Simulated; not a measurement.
# Al5InSb6: the cost of one run

Method: DFT PBE, scalar-relativistic, plane waves, PAW.

## Step 1: The system as given

The structure is tetragonal, space group P-4m2 (No. 115). Conventional cell: a = 4.061 Å, b = 4.061 Å, c = 17.230 Å, α = 90.00°, β = 90.00°, γ = 90.00°. Around Al (site symmetry 2mm) lie 4 Sb at 2.49 Å. Al (site symmetry -4m2) is surrounded by 4 Sb at 2.49 Å. Around In (site symmetry -4m2) lie 4 Sb at 2.49 Å. Sb (site symmetry 2mm) has 2 In at 2.49 Å and 2 Al at 2.49 Å as nearest neighbours. Sb (site symmetry 2mm) has 4 Al at 2.49 Å as nearest neighbours.

Coordinates:

```
CELL_PARAMETERS angstrom
4.06118 0.00000 0.00000
0.00000 4.06118 0.00000
0.00000 0.00000 17.23012
ATOMIC_POSITIONS crystal
Al 0.00000 0.00000 0.66667
Al 0.00000 0.00000 0.33333
Al 0.50000 0.50000 0.16667
Al 0.00000 0.00000 0.00000
Al 0.50000 0.50000 0.83333
In 0.50000 0.50000 0.50000
Sb 0.50000 0.00000 0.41667
Sb 0.00000 0.50000 0.25000
Sb 0.50000 0.00000 0.08333
Sb 0.00000 0.50000 0.91667
Sb 0.50000 0.00000 0.75000
Sb 0.00000 0.50000 0.58333
```

The start is an ordering of an alloy on its end members' structure types: elements ordered on the sites of the InSb type, Al/In on In (P-4m2, No. 115).

## Step 2: The guess as it stands, on a coarse mesh

input.yaml

```yaml
crystal:
  lattice:
    - [4.06117712, 0.0, 0.0]
    - [0.0, 4.06117712, 0.0]
    - [0.0, 0.0, 17.2301153]
  atoms:
    - { symbol: Al, position: [0.0, 0.0, 0.66666667] }
    - { symbol: Al, position: [0.0, 0.0, 0.33333333] }
    - { symbol: Al, position: [0.5, 0.5, 0.16666667] }
    - { symbol: Al, position: [0.0, 0.0, 0.0] }
    - { symbol: Al, position: [0.5, 0.5, 0.83333333] }
    - { symbol: In, position: [0.5, 0.5, 0.5] }
    - { symbol: Sb, position: [0.5, 0.0, 0.41666667] }
    - { symbol: Sb, position: [0.0, 0.5, 0.25] }
    - { symbol: Sb, position: [0.5, 0.0, 0.08333333] }
    - { symbol: Sb, position: [0.0, 0.5, 0.91666667] }
    - { symbol: Sb, position: [0.5, 0.0, 0.75] }
    - { symbol: Sb, position: [0.0, 0.5, 0.58333333] }
basis:
  ecutwfc: 420
kpoints:
  mp_grid: { grid: [4, 4, 1] }
hamiltonian:
  xc: pbe
scf:
  occupations: { method: gaussian, width: 0.1 }
  lower_state_search: "off"
output:
  forces: true
  stress: true
  eigenvalues: true
```

On the command line:

```console
$ dft run input.yaml --threads 1 --pin off --max-ram 2560MiB --backend cpu --events-out ev --progress --plain --runs-dir out
```

What time and memory should one allow on 1 thread of Intel Xeon Platinum 8259CL at 2.50GHz (Skylake/Cascade Lake), shared host?

About 8.9 s, with a peak of 0.56 GiB.
